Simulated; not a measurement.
# CaO (Lime): further runs on the relaxed cell

The task here is to estimate one member of a computed series from the others.

Method: DFT PBE, scalar-relativistic, plane waves, PAW.

1 further run of the same task is left out (set aside as unsound or not needed).

### The system as given

Symmetry: Fm-3m, No. 225, cubic system. The conventional cell has a = 4.830 Å, b = 4.830 Å, c = 4.830 Å, α = 90.00°, β = 90.00°, γ = 90.00°. Ca (site symmetry m-3m) is surrounded by 6 O at 2.42 Å. O (site symmetry m-3m) is surrounded by 6 Ca at 2.42 Å.

Structure file:

```
CELL_PARAMETERS angstrom
0.00000 2.41506 2.41506
2.41506 0.00000 2.41506
2.41506 2.41506 0.00000
ATOMIC_POSITIONS crystal
Ca 0.00000 0.00000 0.00000
O 0.50000 0.50000 0.50000
```

This cell was relaxed beforehand with the same method: volume 14.09 Å³/atom, gap on the mesh 3.66 eV.

Set-up of the first run:

File input.yaml:

```yaml
crystal:
  lattice:
    - [0.0, 2.4150559793, 2.4150559793]
    - [2.4150559793, 0.0, 2.4150559793]
    - [2.4150559793, 2.4150559793, 0.0]
  atoms:
    - { symbol: Ca, position: [0.0, 0.0, 0.0] }
    - { symbol: O, position: [0.5, 0.5, 0.5] }
basis:
  ecutwfc: 420
kpoints:
  mp_grid: { grid: [8, 8, 8] }
  band_path:
    path:
      - [[0.0, 0.0, 0.0], [0.5, 0.0, 0.5], [0.625, 0.25, 0.625]]
      - [[0.375, 0.375, 0.75], [0.0, 0.0, 0.0], [0.5, 0.5, 0.5], [0.5, 0.25, 0.75], [0.5, 0.0, 0.5]]
    npoints: 14
hamiltonian:
  xc: pbe
scf:
  occupations: { method: gaussian, width: 0.02 }
  n_extra_bands: 6
output:
  forces: true
  stress: true
  eigenvalues: true
  populations: true
  dos: { projected: true, de: 0.02, nscf_kmesh: { grid: [12, 12, 12] } }
  bader: true
  write_density: true
  write_potential: true
  elf: true
  volumetric_format: npy
```

Started as:

```console
dft run input.yaml --threads 1 --pin off --max-ram 2560MiB --backend cpu --events-out ev --progress --plain --runs-dir out
```

Among the steps run: Electronic structure at the relaxed geometry; Seeking the band edges over the whole zone; Eigenvalues a small step from each edge; Back to the database's cell; Point at V/V0 = 0.97; Volume × 1.03; Point at V/V0 = 0.94; Point at V/V0 = 1.06; Volume × 0.91; Volume × 1.10; Point at V/V0 = 0.88.

One table of the session follows, with a row left open; its other results are not shown here.

| volume (Å³/atom) | energy above the lowest point (meV/atom) | pressure (GPa) | gap on the mesh (eV) |
| --- | --- | --- | --- |
| 12.396 | 84.4 | 17.88 | 3.59 |
| 12.818 | ? | ? | ? |
| 13.241 | 18.9 | 7.52 | 3.64 |
| 13.663 | 4.6 | 3.48 | 3.65 |
| 14.086 | 0.0 | 0.05 | 3.66 |
| 14.508 | 3.9 | -2.88 | 3.66 |
| 14.931 | 14.8 | -5.38 | 3.66 |
| 15.494 | 38.7 | -8.14 | 3.65 |

**Question.** Estimate the row for volume (Å³/atom) = 12.818.

Worked estimate for «energy above the lowest point (meV/atom)». A straight line through the neighbours (12.396, 84.4) and (13.241, 18.9) gives 84.4 + (18.9 − 84.4) × (12.818 − 12.396) / (13.241 − 12.396) = 51.7; a parabola fitted to 3 rows on both sides gives 45.5.

The run gave: energy above the lowest point (meV/atom): 44.8; pressure (GPa): 12.27; gap on the mesh (eV): 3.62. In «energy above the lowest point (meV/atom)» the line misses by +6.9 and the parabola by +0.7.

Limits of these values: The absorption edge (4.0 eV along x) is to be set beside the least direct gap on the SCF mesh, 4.03 eV; the indirect gap of 3.66 eV gives no absorption without phonons.

Run times: 13 of the runs behind this (inputs of 2 atoms) needed 0.93 to 16 s of wall time each (median 1.3 s), on one thread of Intel Xeon Platinum 8259CL (Skylake/Cascade Lake). Among them: PBE single point (9 runs), 0.93 to 16 s each; PBE cell relaxation, 4 s. This isn't a like-for-like benchmark. The hosts were shared, so the times are rough. The program was a development build.
